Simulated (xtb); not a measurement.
**GFN2-xTB run of C4H14Al2 ((Me2Al-mu-H)2)**

Aim: the energy change on altering one bond length of C4H14Al2 ((Me2Al-mu-H)2) at GFN2-xTB, from 2 runs. 

Program for the calculation: xtb 6.7.1.

8 further runs of the same task are left out: 8 set aside as unsound or not needed.

### Step 1. The structure to begin with

The species is C4H14Al2 (20 atoms), meant as a singlet with charge 0. The shape comes from GFN2-xTB, which is rough for such elements, and wasn't checked as a minimum.

Some angles: C2–Al1–C3 133.0°, C2–Al1–Al5 110.3°, C3–Al1–Al5 116.7°, Al1–Al5–C6 113.2°, Al1–Al5–C7 115.9°, C6–Al5–C7 130.9°, Al1–C2–H9 114.5°, Al1–C2–H10 113.3°, Al1–C2–H11 109.3°, C2–Al1–H8 107.7°.

### Step 2. Energy and gradient at GFN2-xTB

The input, input.inp:

```
$chrg 0
$spin 0
$end
```

The input, struc.tmol:

```
$coord
      2.264156458959      0.724143050957      1.086535829876  al
      3.134677695529      4.192716455446     -0.039022844474  c
      3.962982450475     -1.730554493149      3.350446624439  c
      1.157948580126     -0.966878371665     -1.674372935463  h
     -2.188435133145     -0.781760800496     -1.032451868189  al
     -3.744057678937      1.840649937169     -3.219847651966  c
     -3.347744316081     -4.230737745073     -0.130145438203  c
     -1.066882678180      0.683173788575      1.846848238858  h
      4.083641463533      5.346432049052      1.394145448443  h
      4.349696004619      4.230000751885     -1.715417786890  h
      1.398189462349      5.202283740266     -0.558225097214  h
      5.739400596668     -2.482892257885      2.599790715954  h
      4.395049431610     -0.980805653203      5.231706776026  h
      2.711341249091     -3.359460618053      3.639518029723  h
     -2.365105628537      2.665855541271     -4.528445198747  h
     -5.297204683506      1.111895954469     -4.379515882865  h
     -4.520451657240      3.420706641753     -2.127170212185  h
     -1.859433814848     -5.192400472634      0.947754343284  h
     -5.038671252396     -4.252167239327      1.064501623263  h
     -3.769096550089     -5.440181362095     -1.756632713668  h
$end
```

Run with:

```console
$ xtb struc.tmol --json --grad --input input.inp > run.log
```

The log of the run:

```text
* xtb version 6.7.1
[...]
          :  # basis functions                  50          :
[...]
          :  # electrons                        36          :
[...]
          :  Hamiltonian                  GFN2-xTB          :
[...]
          :  net charge                          0          :
          :  unpaired electrons                  0          :
[...]
   *** convergence criteria satisfied after 15 iterations ***
[...]
         ::                     SUMMARY                     ::
         :::::::::::::::::::::::::::::::::::::::::::::::::::::
         :: total energy             -17.798300261357 Eh    ::
         :: gradient norm              0.000322830003 Eh/a0 ::
         :: HOMO-LUMO gap              4.317260321105 eV    ::
         ::.................................................::
         :: SCC energy               -18.038299722021 Eh    ::
         :: -> isotropic ES            0.053377664753 Eh    ::
         :: -> anisotropic ES          0.006007175040 Eh    ::
         :: -> anisotropic XC          0.005317716355 Eh    ::
         :: -> dispersion             -0.011264117798 Eh    ::
         :: repulsion energy           0.239999460664 Eh    ::
         :: add. restraining           0.000000000000 Eh    ::
         :: total charge               0.000000000000 e     ::
         :::::::::::::::::::::::::::::::::::::::::::::::::::::
[...]
        18        2.0000           -0.3632194              -9.8837 (HOMO)
        19                         -0.2045631              -5.5664 (LUMO)
[...]
     #   Z          covCN         q      C6AA      α(0)
     1  13 al       3.850     0.295    95.018    19.863
     2   6 c        3.609    -0.217    25.433     7.284
     3   6 c        3.609    -0.216    25.420     7.282
     4   1 h        1.352    -0.157     7.982     4.411
     5  13 al       3.855     0.294    95.029    19.864
     6   6 c        3.608    -0.216    25.412     7.282
     7   6 c        3.609    -0.216    25.430     7.284
     8   1 h        1.350    -0.157     7.985     4.411
     9   1 h        0.924     0.045     2.381     2.413
    10   1 h        0.924     0.047     2.354     2.400
    11   1 h        0.924     0.058     2.217     2.328
    12   1 h        0.924     0.046     2.373     2.409
    13   1 h        0.924     0.046     2.374     2.410
    14   1 h        0.924     0.057     2.233     2.337
[...]
molecular dipole:
                 x           y           z       tot (Debye)
 q only:        0.022       0.057      -0.011
   full:        0.007       0.071      -0.021       0.188
molecular quadrupole (traceless):
[...]
          | TOTAL ENERGY              -17.798300261357 Eh   |
          | GRADIENT NORM               0.000322830003 Eh/α |
          | HOMO-LUMO GAP               4.317260321105 eV   |
           -------------------------------------------------
[...]
```

Standard error:

```text
normal termination of xtb
```

Run time: 0.054 s. Hardware: 1 thread of Intel Xeon Platinum 8488C (Sapphire Rapids), shared host.

### Step 3. The distorted shape, same level

The input, geom.xyz:

```xyz
20
(Me2Al-mu-H)2
Al     1.47379800     0.22293600     0.65739100
C      1.93445800     2.05842600     0.06177100
C      2.37277800    -1.07603400     1.85540100
H      0.88841800    -0.67191400    -0.80361900
Al    -0.88241200    -0.57395400    -0.46392900
C     -1.70561200     0.81376600    -1.62144900
C     -1.49589200    -2.39907400     0.01355100
H     -0.28891200     0.20125600     1.05973100
H      2.43662800     2.66894600     0.82017100
H      2.57741800     2.07815600    -0.82533900
H      0.73989000     2.75293000    -0.29540000
H      3.31281800    -1.47415400     1.45817100
H      2.60141800    -0.67928400     2.85092100
H      1.71043800    -1.93801400     2.00837100
H     -0.97590200     1.25044600    -2.31392900
H     -2.52750200     0.42812600    -2.23511900
H     -2.11646200     1.64989600    -1.04322900
H     -0.70831200    -2.90796400     0.58395100
H     -2.39069200    -2.41041400     0.64573100
H     -1.71886200    -3.03908400    -0.84714900
```

Run with:

```console
$ xtb geom.xyz --grad --json --gfn 2 --uhf 0 -P 1 > xtb.out 2> xtb.err
```

The log of the run:

```text
* xtb version 6.7.1
[...]
          :  # basis functions                  50          :
[...]
          :  # electrons                        36          :
[...]
          :  Hamiltonian                  GFN2-xTB          :
[...]
          :  net charge                          0          :
          :  unpaired electrons                  0          :
[...]
   *** convergence criteria satisfied after 15 iterations ***
[...]
         ::                     SUMMARY                     ::
         :::::::::::::::::::::::::::::::::::::::::::::::::::::
         :: total energy             -17.767553022429 Eh    ::
         :: gradient norm              0.088930733552 Eh/a0 ::
         :: HOMO-LUMO gap              4.287544533117 eV    ::
         ::.................................................::
         :: SCC energy               -17.992599219334 Eh    ::
         :: -> isotropic ES            0.051926008941 Eh    ::
         :: -> anisotropic ES          0.006951176936 Eh    ::
         :: -> anisotropic XC          0.005766046362 Eh    ::
         :: -> dispersion             -0.011823427271 Eh    ::
         :: repulsion energy           0.225046196906 Eh    ::
         :: add. restraining           0.000000000000 Eh    ::
         :: total charge               0.000000000000 e     ::
         :::::::::::::::::::::::::::::::::::::::::::::::::::::
[...]
        18        2.0000           -0.3619197              -9.8483 (HOMO)
        19                         -0.2043554              -5.5608 (LUMO)
[...]
     #   Z          covCN         q      C6AA      α(0)
     1  13 Al       3.850     0.284    95.269    19.890
     2   6 C        3.149    -0.173    32.192     9.281
     3   6 C        3.609    -0.213    25.362     7.274
     4   1 H        1.352    -0.160     8.159     4.459
     5  13 Al       3.855     0.294    95.029    19.864
     6   6 C        3.608    -0.215    25.395     7.279
     7   6 C        3.609    -0.216    25.429     7.284
     8   1 H        1.350    -0.160     8.145     4.456
     9   1 H        0.924     0.048     2.343     2.394
    10   1 H        0.924     0.051     2.312     2.378
    11   1 H        0.464     0.009     4.933     3.860
    12   1 H        0.924     0.051     2.313     2.378
    13   1 H        0.924     0.049     2.332     2.388
    14   1 H        0.924     0.064     2.157     2.297
[...]
molecular dipole:
                 x           y           z       tot (Debye)
 q only:        0.159      -0.034       0.065
   full:        0.153      -0.009       0.043       0.405
molecular quadrupole (traceless):
[...]
          | TOTAL ENERGY              -17.767553022429 Eh   |
          | GRADIENT NORM               0.088930733552 Eh/α |
          | HOMO-LUMO GAP               4.287544533117 eV   |
           -------------------------------------------------
[...]
```

Standard error:

```text
normal termination of xtb
```

It took 0.046 s on 1 thread of Intel Xeon Platinum 8488C (Sapphire Rapids), shared host.

### Step 4. Outcome

At GFN2-xTB:

| quantity | value |
| --- | --- |
| first shape: total energy | -17.79830 Eh |
| first shape: dipole moment | 0.19 D |
| first shape: HOMO energy | -9.88 eV |
| first shape: LUMO energy | -5.57 eV |
| first shape: HOMO–LUMO gap | 4.32 eV |
| first shape: dispersion energy | -29.57 kJ/mol |
| first shape: largest force on an atom | 0.008 eV/Å |
| first shape: mean polarisability (D4 model) | 106.3 bohr³ |
| distorted shape: total energy | -17.76755 Eh |
| distorted shape: dipole moment | 0.41 D |
| distorted shape: HOMO energy | -9.85 eV |
| distorted shape: LUMO energy | -5.56 eV |
| distorted shape: HOMO–LUMO gap | 4.29 eV |
| distorted shape: dispersion energy | -31.04 kJ/mol |
| distorted shape: largest force on an atom | 3.645 eV/Å |
| distorted shape: mean polarisability (D4 model) | 109.9 bohr³ |
| energy change with the C2–H11 bond stretched from 1.098 to 1.427 Å | 0.837 eV |

In words: With the C2–H11 bond stretched from 1.098 to 1.427 Å the energy rises by 0.84 eV (19.3 kcal/mol). Mulliken charges (first shape) run from -0.22 on C2 to +0.29 on Al1. Mulliken charges (distorted shape) run from -0.22 on C7 to +0.29 on Al5.
